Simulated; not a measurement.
# C2H6GeO: the cost of one run

Program: an electronic-structure code, driven from Python. Level of theory: PBE+D3(BJ)/def2-SVP. These are calculated values, not measurements.

## (1) Starting point

Bond lengths: C1–C2 1.280 Å, C2–Ge3 1.892 Å, Ge3–O4 1.879 Å, C1–H5 1.150 Å, C1–H6 1.094 Å, C2–H7 1.062 Å, Ge3–H8 1.540 Å, Ge3–H9 1.604 Å, O4–H10 0.966 Å. Angles: C1–C2–Ge3 119.0°, C1–C2–H7 122.7°, Ge3–C2–H7 118.2°, C2–C1–H5 119.0°, C2–C1–H6 126.7°, H5–C1–H6 114.2°, C2–Ge3–O4 111.1°, C2–Ge3–H8 111.9°, C2–Ge3–H9 110.7°, O4–Ge3–H8 106.2°, O4–Ge3–H9 107.1°, H8–Ge3–H9 109.6°, Ge3–O4–H10 99.5°.

The script holds or builds the structure itself.

## (2) The code

scan_c2h6geo.py

```python
'''Stretching a bond of C2H6GeO, the rest held rigid.'''

import warnings

import dft as az
import matplotlib.pyplot as plt
import numpy as np

GEOMETRY = '''
C    -1.14080    1.14580   -0.31560
C    -0.89120   -0.10950   -0.35170
Ge    0.60260   -0.77700    0.59910
O     2.19620    0.02120    0.00340
H    -2.04870    1.55130   -0.89300
H    -0.58210    1.90830    0.23420
H    -1.47610   -0.79500   -0.91420
H     0.77990   -2.29390    0.39970
H     0.46960   -0.45230    2.16440
H     2.17380   -0.25010   -0.92320
'''

warnings.simplefilter('ignore', az.DeckWarning)

c2h6geo = az.Crystal.molecule()
for line in GEOMETRY.strip().splitlines():
    symbol, *xyz = line.split()
    c2h6geo = c2h6geo.atom(symbol, [float(v) for v in xyz])

symbols = [site.symbol for site in c2h6geo.cartesian_sites]
start = np.array([site.position_ang for site in c2h6geo.cartesian_sites])
axis = (start[4] - start[0]) / np.linalg.norm(start[4] - start[0])
moving = [4]
lengths, energies = [0.98, 1.06, 1.15, 1.26, 1.44, 1.72, 2.07, 2.53], []
for length in lengths:
    xyz = start.copy()
    xyz[moving] += (length - np.linalg.norm(start[4] - start[0])) * axis
    point = az.Crystal.molecule()
    for symbol, place in zip(symbols, xyz):
        point = point.atom(symbol, place.tolist())
    calculation = (
        point.calculation()
        .basis(gaussian='def2-SVP')
        .functional('pbe', dispersion='d3bj')
        .spin('collinear')  # two spin channels
    )
    rep = calculation.run().report
    energies.append(rep['free_energy_ev'])
    print(f'r = {length:6.3f} A  E = {energies[-1]:.5f} eV  <S^2> = {abs(rep["mean_field"]["state"]["spin_squared"]):.3f}')

print('energy above the lowest point (eV):', [round(e - min(energies), 3) for e in energies])
plt.figure(figsize=(4.5, 3))
plt.plot(lengths, np.array(energies) - min(energies), 'o-')
plt.xlabel('bond length (A)')
plt.ylabel('E - E(min) (eV)')
plt.tight_layout()
plt.savefig('scan.png', dpi=100)
```

## (3) The input behind the calls

The engine receives this input (first run):

```yaml
crystal:
  periodic: [false, false, false]
  atoms:
    - { symbol: C, position_ang: [-1.1408, 1.1458, -0.3156] }
    - { symbol: C, position_ang: [-0.8912, -0.1095, -0.3517] }
    - { symbol: Ge, position_ang: [0.6026, -0.777, 0.5991] }
    - { symbol: O, position_ang: [2.1962, 0.0212, 0.0034] }
    - { symbol: H, position_ang: [-1.9146047253259808, 1.4914083446631623, -0.807719009145524] }
    - { symbol: H, position_ang: [-0.5821, 1.9083, 0.2342] }
    - { symbol: H, position_ang: [-1.4761, -0.795, -0.9142] }
    - { symbol: H, position_ang: [0.7799, -2.2939, 0.3997] }
    - { symbol: H, position_ang: [0.4696, -0.4523, 2.1644] }
    - { symbol: H, position_ang: [2.1738, -0.2501, -0.9232] }
basis:
  gaussian:
    orbitals: def2-SVP
hamiltonian:
  xc: pbe
  dispersion: d3bj
magnetization:
  spin_polarized: true
```

## (4) Running it

Started as:

```console
> python scan_c2h6geo.py
```

What time and memory should one allow on 1 thread of Arm Neoverse V2, shared host?

About 40 s, with a peak of 0.34 GiB.
